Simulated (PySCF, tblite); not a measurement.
**C₄H₉GaGeS: geometry, infrared bands and NMR shifts**

What infrared bands and NMR shifts should C₄H₉GaGeS (`C#[C][GaH][S]C[CH2][GeH3]`) show?

The runs use tblite 0.8.0 and PySCF 2.14.0, with density-fitted response routines of our own; the level of theory stands in each step. All values are computed, except where a source is named. Atoms are numbered from 0 throughout.

## Step 1: Starting geometry

16 atoms, charge 0, multiplicity 1; geometry from: force field or distance geometry start.

Bonds of the start (Å): C0–C1 1.22, C1–Ga2 2.16, Ga2–S3 2.35, S3–C4 1.80, C4–C5 1.52, C5–Ge6 1.93, C0–H7 1.05, Ga2–H8 1.63, C4–H9 1.11, C4–H10 1.14, C5–H11 1.10, C5–H12 1.10, Ge6–H13 1.54, Ge6–H14 1.56, Ge6–H15 1.55.

## Step 2: Optimising the geometry with GFN2-xTB

What the job is given:

```
{"job": {"kind": "relax", "xc": "GFN2-xTB", "basis": "xTB"}, "charge": 0, "multiplicity": 1}
C      4.851600     0.137100    -0.750000
C      3.925500     0.573600    -0.084900
Ga     2.319700     1.321500     1.156500
S      0.082700     1.417100     0.449900
C     -0.317900    -0.161400    -0.325800
C     -1.754200    -0.215300    -0.828700
Ge    -3.037900     0.016300     0.600500
H      5.652500    -0.234300    -1.319700
H      2.069000     0.079700     2.186000
H     -0.028200    -1.051600     0.269500
H      0.313100    -0.226900    -1.267600
H     -1.916800     0.568300    -1.583500
H     -1.856600    -1.179600    -1.355300
H     -3.160900    -1.320600     1.361600
H     -4.419500     0.310200    -0.058600
H     -2.729900     1.210900     1.538600
```

Run with:

```
$ OMP_NUM_THREADS=1 python probes_run.py task.json out
```

One launch serves the whole session: the jobs run in the order shown.

Standard output:

```text
step      E/eV     max force
  0    -527.61433    2.471
  1    -527.80220    2.636
  2    -527.91419    3.472
  3    -528.12606    1.452
  4    -528.29059    1.214
  5    -528.42315    0.919
  6    -528.48288    0.917
  7    -528.53214    0.555
  8    -528.55664    0.335
  9    -528.56851    0.299
 10    -528.57988    0.304
 11    -528.59061    0.264
 12    -528.59983    0.301
 13    -528.60816    0.267
 14    -528.61691    0.245
 15    -528.62620    0.327
 16    -528.63422    0.260
 17    -528.63995    0.198
 18    -528.64417    0.175
 19    -528.64749    0.180
 20    -528.64992    0.143
 21    -528.65171    0.116
 22    -528.65333    0.121
 23    -528.65530    0.136
 24    -528.65766    0.165
 25    -528.66020    0.135
 26    -528.66295    0.151
 27    -528.66630    0.165
 28    -528.67050    0.202
 29    -528.67491    0.197
 30    -528.67856    0.198
 31    -528.68144    0.190
 32    -528.68382    0.156
 33    -528.68547    0.142
 34    -528.68614    0.346
 35    -528.68738    0.086
 36    -528.68808    0.052
 37    -528.68888    0.079
 38    -528.68955    0.083
 39    -528.69013    0.069
 40    -528.69066    0.053
 41    -528.69126    0.073
 42    -528.69188    0.079
 43    -528.69255    0.100
 44    -528.69326    0.088
 45    -528.69412    0.077
 46    -528.69526    0.139
 47    -528.69672    0.169
 48    -528.69824    0.141
 49    -528.69944    0.096
 50    -528.70028    0.066
 51    -528.70107    0.095
 52    -528.70205    0.137
 53    -528.70316    0.127
 54    -528.70403    0.072
 55    -528.70450    0.061
 56    -528.70483    0.057
 57    -528.70523    0.097
 58    -528.70577    0.086
 59    -528.70642    0.123
 60    -528.70710    0.085
 61    -528.70784    0.083
 62    -528.70882    0.104
 63    -528.70981    0.109
 64    -528.71098    0.098
 65    -528.71238    0.098
 66    -528.71448    0.163
 67    -528.71761    0.199
 68    -528.72182    0.259
 69    -528.72694    0.233
 70    -528.73307    0.204
 71    -528.72510    0.386
 72    -528.74023    0.150
 73    -528.74299    0.110
 74    -528.74639    0.147
 75    -528.74885    0.132
 76    -528.75210    0.141
 77    -528.75425    0.107
 78    -528.75734    0.091
 79    -528.76112    0.118
 80    -528.76339    0.124
 81    -528.76534    0.146
 82    -528.76696    0.124
 83    -528.76844    0.081
 84    -528.76953    0.075
 85    -528.77028    0.085
 86    -528.77105    0.061
 87    -528.77188    0.067
 88    -528.77262    0.056
 89    -528.77320    0.050
 90    -528.77365    0.051
 91    -528.77408    0.048
 92    -528.77458    0.062
 93    -528.77519    0.063
 94    -528.77600    0.072
 95    -528.77720    0.089
 96    -528.77911    0.127
 97    -528.78235    0.195
 98    -528.78736    0.258
 99    -528.79328    0.258
100    -528.79844    0.175
101    -528.80245    0.239
102    -528.80532    0.186
103    -528.80652    0.665
104    -528.81144    0.178
105    -528.81616    0.212
106    -528.82221    0.105
107    -528.81898    0.182
108    -528.82393    0.087
109    -528.82442    0.072
110    -528.82534    0.064
111    -528.82626    0.078
112    -528.82739    0.071
113    -528.82835    0.065
114    -528.82898    0.050
115    -528.82944    0.086
116    -528.82994    0.050
117    -528.83071    0.064
118    -528.83172    0.074
119    -528.83250    0.067
120    -528.83321    0.056
121    -528.83376    0.063
122    -528.83430    0.090
123    -528.83494    0.063
124    -528.83589    0.061
125    -528.83676    0.085
126    -528.83785    0.094
127    -528.83889    0.103
128    -528.83984    0.095
129    -528.84055    0.076
130    -528.84113    0.060
131    -528.84161    0.049
132    -528.84207    0.066
133    -528.84250    0.072
134    -528.84289    0.059
135    -528.84328    0.051
136    -528.84371    0.050
137    -528.84423    0.062
138    -528.84478    0.076
139    -528.84544    0.089
140    -528.84632    0.093
141    -528.84744    0.090
142    -528.84876    0.083
143    -528.84999    0.167
144    -528.85081    0.104
145    -528.85130    0.100
146    -528.85164    0.052
147    -528.85185    0.033
148    -528.85197    0.027
149    -528.85208    0.033
150    -528.85223    0.034
151    -528.85250    0.030
152    -528.85274    0.035
153    -528.85296    0.033
154    -528.85313    0.036
155    -528.85329    0.048
156    -528.85347    0.036
157    -528.85367    0.043
158    -528.85386    0.043
159    -528.85408    0.064
160    -528.85430    0.045
161    -528.85457    0.048
162    -528.85482    0.065
163    -528.85510    0.064
164    -528.85544    0.041
165    -528.85595    0.062
166    -528.85662    0.080
167    -528.85706    0.112
168    -528.85658    0.153
169    -528.85834    0.179
170    -528.85878    0.115
171    -528.85960    0.085
172    -528.86032    0.064
173    -528.86105    0.048
174    -528.86207    0.156
175    -528.86243    0.037
176    -528.86272    0.041
177    -528.86295    0.046
178    -528.86319    0.035
179    -528.86338    0.030
180    -528.86370    0.037
181    -528.86424    0.050
182    -528.86468    0.056
183    -528.86514    0.053
184    -528.86569    0.064
185    -528.86628    0.076
186    -528.86689    0.057
187    -528.86757    0.066
188    -528.86841    0.070
189    -528.86944    0.068
190    -528.87067    0.136
191    -528.87190    0.097
192    -528.87357    0.205
193    -528.87556    0.186
194    -528.87843    0.145
195    -528.88075    0.241
196    -528.88430    0.130
197    -528.88759    0.314
198    -528.89157    0.137
199    -528.89047    0.881
200    -528.89644    0.273
201    -528.90192    0.320
202    -528.90662    0.203
203    -528.91373    0.221
204    -528.91869    0.197
205    -528.92113    0.268
206    -528.92425    0.156
207    -528.92567    0.117
208    -528.92727    0.160
209    -528.92906    0.284
210    -528.92992    0.191
211    -528.93105    0.099
212    -528.93222    0.109
213    -528.93346    0.077
214    -528.93457    0.063
215    -528.93538    0.051
216    -528.93589    0.044
217    -528.93622    0.037
218    -528.93647    0.028
219    -528.93671    0.039
220    -528.93697    0.073
221    -528.93723    0.090
222    -528.93750    0.085
223    -528.93778    0.060
224    -528.93811    0.047
225    -528.93850    0.048
226    -528.93884    0.043
227    -528.93910    0.036
228    -528.93933    0.042
229    -528.93954    0.037
230    -528.93973    0.029
231    -528.93987    0.030
232    -528.93997    0.023
233    -528.94008    0.022
234    -528.94024    0.029
235    -528.94047    0.035
236    -528.94077    0.047
237    -528.94114    0.047
238    -528.94162    0.059
239    -528.94231    0.072
240    -528.94339    0.089
241    -528.94489    0.101
242    -528.94669    0.117
243    -528.94856    0.115
244    -528.95037    0.139
245    -528.95062    0.487
246    -528.95250    0.091
247    -528.95332    0.062
248    -528.95437    0.097
249    -528.95498    0.110
250    -528.95557    0.176
251    -528.95588    0.097
252    -528.95615    0.097
253    -528.95639    0.063
254    -528.95660    0.069
255    -528.95681    0.068
256    -528.95700    0.059
257    -528.95712    0.104
258    -528.95721    0.025
259    -528.95728    0.047
260    -528.95736    0.062
261    -528.95742    0.045
262    -528.95749    0.031
263    -528.95752    0.008
```

The steps of the relaxation: (not every step is listed)

```csv
step,energy from step 0 (eV),largest force (eV/Å)
0,0.0000,2.4707
1,-0.1879,2.6365
2,-0.2999,3.4724
3,-0.5117,1.4517
4,-0.6763,1.2140
5,-0.8088,0.9193
6,-0.8686,0.9174
7,-0.9178,0.5553
8,-0.9423,0.3346
33,-1.0711,0.1420
58,-1.0914,0.0860
83,-1.1541,0.0809
108,-1.2096,0.0871
133,-1.2282,0.0723
158,-1.2395,0.0430
183,-1.2508,0.0531
208,-1.3129,0.1600
233,-1.3257,0.0220
258,-1.3429,0.0255
259,-1.3429,0.0474
260,-1.3430,0.0617
261,-1.3431,0.0453
262,-1.3432,0.0311
263,-1.3432,0.0077
```

Close pairs (by a distance rule), those that changed most:

```
   bond  before (Å)  after (Å)  change (Å)
 C1–Ga2       2.163      1.972      -0.191
 Ga2–S3       2.348      2.228      -0.119
 Ga2–H8       1.632      1.567      -0.065
Ge6–H14       1.559      1.499      -0.060
Ge6–H15       1.550      1.493      -0.057
Ge6–H13       1.543      1.491      -0.052
 C5–Ge6       1.935      1.981      +0.046
 C4–H10       1.136      1.096      -0.039
```

The next job starts from the end point, and lists it.

## Step 3: Harmonic vibrations with GFN2-xTB

What the job is given:

```
{"job": {"kind": "ir", "xc": "GFN2-xTB", "basis": "xTB"}, "charge": 0, "multiplicity": 1}
C      3.309662     0.546920    -1.280941
C      2.697826     0.661582    -0.245215
Ga     1.682943     0.814299     1.438914
S      0.058716    -0.659476     1.833928
C     -0.127096    -1.179483     0.081294
C     -0.864895    -0.124714    -0.714696
Ge    -2.551077     0.395754     0.185119
H      3.852483     0.461383    -2.182584
H      2.098093     1.959548     2.424804
H     -0.698831    -2.106894     0.121170
H      0.865151    -1.390204    -0.334768
H     -0.226462     0.763177    -0.830556
H     -1.071210    -0.507877    -1.717426
H     -3.191832    -0.796338     0.810283
H     -3.499660     0.962837    -0.827096
H     -2.341407     1.444483     1.226359
```

Standard output:

```text
mode    cm-1     km/mol
  1      30.2      0.32
  2      34.3      0.13
  3      68.1      1.00
  4      83.5      6.29
  5     115.4      0.94
  6     155.8      7.21
  7     158.1      0.20
  8     199.7     17.09
  9     247.0     12.27
 10     317.1     71.35
 11     335.4     30.46
 12     360.8      8.85
 13     436.6     74.95
 14     473.8     46.76
 15     508.8     59.60
 16     535.6    279.09
 17     589.3     38.77
 18     663.1     18.36
 19     681.4     53.27
 20     682.4     29.19
 21     768.6    332.99
 22     777.9     93.37
 23     848.1     82.64
 24     863.2    103.54
 25     891.1      1.66
 26    1038.8      1.62
 27    1074.6      6.62
 28    1139.0     21.52
 29    1247.9      9.59
 30    1253.1      6.49
 31    1433.4      7.03
 32    1445.8      1.15
 33    1604.7    516.46
 34    1993.2    149.61
 35    2074.4    463.76
 36    2103.1    341.18
 37    2135.2     24.24
 38    2860.5     53.06
 39    2893.7     18.61
 40    2942.2     26.34
 41    2984.0     12.95
 42    3311.5      0.79
```

Which atoms move in the most intense modes:

```
cm⁻¹  km/mol                                 atoms
 536   279.1                               H8 91 %
 769   333.0          H13 32 %, H15 30 %, H14 29 %
 778    93.4  H12 26 %, C5 19 %, C4 13 %, H11 13 %
 863   103.5                    H14 40 %, H15 36 %
1605   516.5                               H8 98 %
1993   149.6          H14 56 %, H15 25 %, H13 19 %
2074   463.8                    H15 49 %, H14 40 %
2103   341.2                    H13 71 %, H15 25 %
```

## Step 4: Shielding tensors: PBE0/pcSseg-1

Same as in step 3 but for these lines:

```diff
@@ -1,2 +1,2 @@
-{"job": {"kind": "ir", "xc": "GFN2-xTB", "basis": "xTB"}, "charge": 0, "multiplicity": 1}
+{"job": {"kind": "nmr", "xc": "PBE0", "basis": "pcSseg-1"}, "charge": 0, "multiplicity": 1}
 C      3.309662     0.546920    -1.280941
```

With the program's defaults for keys left out, this is: GIAO PBE0/pcSseg-1 NMR shielding, non-relativistic, gas phase.

Standard output:

```text
coarse grid: 64120 points
cycle   1  E = -4556.3722553183  dE = -6.665e-01  |g| = 1.345e+00  |ddm| = 3.955e+00
cycle   2  E = -4556.2674145097  dE =  1.048e-01  |g| = 1.530e+00  |ddm| = 1.781e+00
cycle   3  E = -4556.5244994269  dE = -2.571e-01  |g| = 1.588e-01  |ddm| = 1.161e+00
cycle   4  E = -4556.5276620489  dE = -3.163e-03  |g| = 8.123e-02  |ddm| = 2.014e-01
cycle   5  E = -4556.5288279677  dE = -1.166e-03  |g| = 2.781e-02  |ddm| = 7.366e-02
cycle   6  E = -4556.5290123670  dE = -1.844e-04  |g| = 6.735e-03  |ddm| = 2.168e-02
cycle   7  E = -4556.5290227636  dE = -1.040e-05  |g| = 1.078e-03  |ddm| = 5.819e-03
cycle   8  E = -4556.5290230852  dE = -3.216e-07  |g| = 2.495e-04  |ddm| = 1.525e-03
final grid: 131256 points
cycle   9  E = -4556.5290872239  dE = -9.493e-08  |g| = 3.289e-04  |ddm| = 2.427e-03
cycle  10  E = -4556.5290871976  dE =  2.634e-08  |g| = 4.748e-04  |ddm| = 6.643e-04
cycle  11  E = -4556.5290872473  dE = -4.971e-08  |g| = 9.463e-05  |ddm| = 3.688e-04
cycle  12  E = -4556.5290872495  dE = -2.266e-09  |g| = 2.034e-05  |ddm| = 8.011e-05
cycle  13  E = -4556.5290872496  dE = -8.095e-11  |g| = 7.058e-06  |ddm| = 2.072e-05
converged SCF energy = -4556.5290872496

GIAO shielding tensors (ppm)
atom      isotropic    diamagn.    paramagn.     s11        s22        s33       span
  0 C       78.926     260.204    -181.278     -6.811      1.800    241.790    248.601
  1 C       90.424     266.586    -176.162    -12.682     -3.397    287.351    300.033
  2 Ga    1261.582    2636.811   -1375.229   1024.640   1332.785   1427.320    402.680
  3 S      465.222    1058.209    -592.987    209.959    542.431    643.278    433.319
  4 C      150.317     251.447    -101.129    134.479    153.419    163.053     28.574
  5 C      160.119     251.221     -91.101    140.787    149.772    189.799     49.012
  6 Ge    1570.885    2755.075   -1184.191   1481.730   1560.285   1670.639    188.909
  7 H       29.381      33.001      -3.619     23.960     24.732     39.453     15.493
  8 H       25.368      25.977      -0.609     19.120     20.040     36.943     17.824
  9 H       28.831      31.761      -2.930     23.763     26.850     35.879     12.116
 10 H       27.610      32.962      -5.352     22.839     26.236     33.755     10.916
 11 H       30.430      33.268      -2.838     25.215     30.379     35.695     10.480
 12 H       30.039      31.810      -1.771     23.751     27.791     38.575     14.824
 13 H       28.322      29.458      -1.137     21.220     24.188     39.557     18.337
 14 H       28.260      28.903      -0.643     21.464     22.302     41.015     19.552
 15 H       27.707      28.983      -1.277     20.081     25.149     37.890     17.809
```

Wall time 82 s (1 thread of Arm Neoverse N1, shared host); peak memory 1.1 GiB.

The references, computed at this level on geometries of the same kind, shield at (ppm): 1H TMS 31.72, 13C TMS 186.9, 33S CS2 504, 73Ge GeMe4 1331. Their shielding less the atom's gives the shift. The references are single molecules in the gas phase. Atoms listed in one row are averaged.

| atoms | environment | σ (ppm) | δ (ppm) |
| --- | --- | --- | --- |
| C0 | terminal alkyne carbon | 78.9 | 108.0 |
| C1 | alkyne carbon | 90.4 | 96.5 |
| C4 | sp3 CH2 bonded to S | 150.3 | 36.6 |
| C5 | sp3 CH2 bonded to Ge | 160.1 | 26.8 |
| H8 | hydrogen on a Ga bonded to C, S | 25.37 | 6.35 |
| H13, H14, H15 | hydrogen on a germanium bonded to C | 28.10 | 3.62 |
| H9, H10 | hydrogen on an sp3 CH2 bonded to S | 28.22 | 3.50 |
| H7 | hydrogen on a terminal alkyne carbon | 29.38 | 2.34 |
| H11, H12 | hydrogen on an sp3 CH2 bonded to Ge | 30.23 | 1.48 |
| Ga2 | Ga bonded to C, S, H | 1262 | – |
| S3 | sulfur bonded to C, Ga | 465 | 39 |
| Ge6 | germanium bonded to C, 3 H | 1571 | -240 |

The run also stored atomic charges by several schemes (e):

```csv
atoms,Mulliken,IAO,Hirshfeld,ESP fit
C0,-0.22,-0.19,-0.09,-0.31
C1,-0.26,-0.32,-0.20,-0.28
Ga2,0.74,0.57,0.43,0.71
S3,-0.29,-0.15,-0.10,-0.36
C4,-0.31,-0.31,-0.07,-0.14
C5,-0.49,-0.49,-0.15,-0.18
Ge6,0.23,0.46,0.28,0.29
```

Mayer bond orders: C0–C1 2.64, C1–Ga2 0.73, Ga2–S3 1.03, S3–C4 0.99, C4–C5 1.01, C5–Ge6 0.92.

## Step 5: Summary of results

```
                                                              quantity                             value
                             strongest single infrared mode (GFN2-xTB)             1605 cm⁻¹, 516 km/mol
                                          zero-point energy (GFN2-xTB)                     63.4 kcal/mol
                                13C shifts against TMS (PBE0/pcSseg-1)       108.0, 96.5, 36.6, 26.8 ppm
1H shifts against TMS (PBE0/pcSseg-1, means over atoms taken as alike)  6.35, 3.62, 3.50, 2.34, 1.48 ppm
                                33S shifts against CS2 (PBE0/pcSseg-1)                            39 ppm
                             73Ge shifts against GeMe4 (PBE0/pcSseg-1)                          -240 ppm
                                      shieldings of Ga (PBE0/pcSseg-1)                    Ga2 1261.6 ppm
```

Relaxing lowered the energy by 1.343 eV in 263 steps; the close pair that moved most is C1–Ga2, from 2.163 to 1.972 Å. No mode is imaginary among the 42: a minimum at this level. The strongest single mode, at 1605 cm⁻¹, moves mainly H8. GFN2-xTB is a fitted tight-binding method: band positions and strengths are rough. Its intensities can rank the bands wrongly. At PBE0/pcSseg-1: The largest span, 433 ppm, is at S3, where the paramagnetic term is -593 ppm. Spin-orbit coupling is left out, which matters for shieldings and couplings at and beside the heavy atoms.
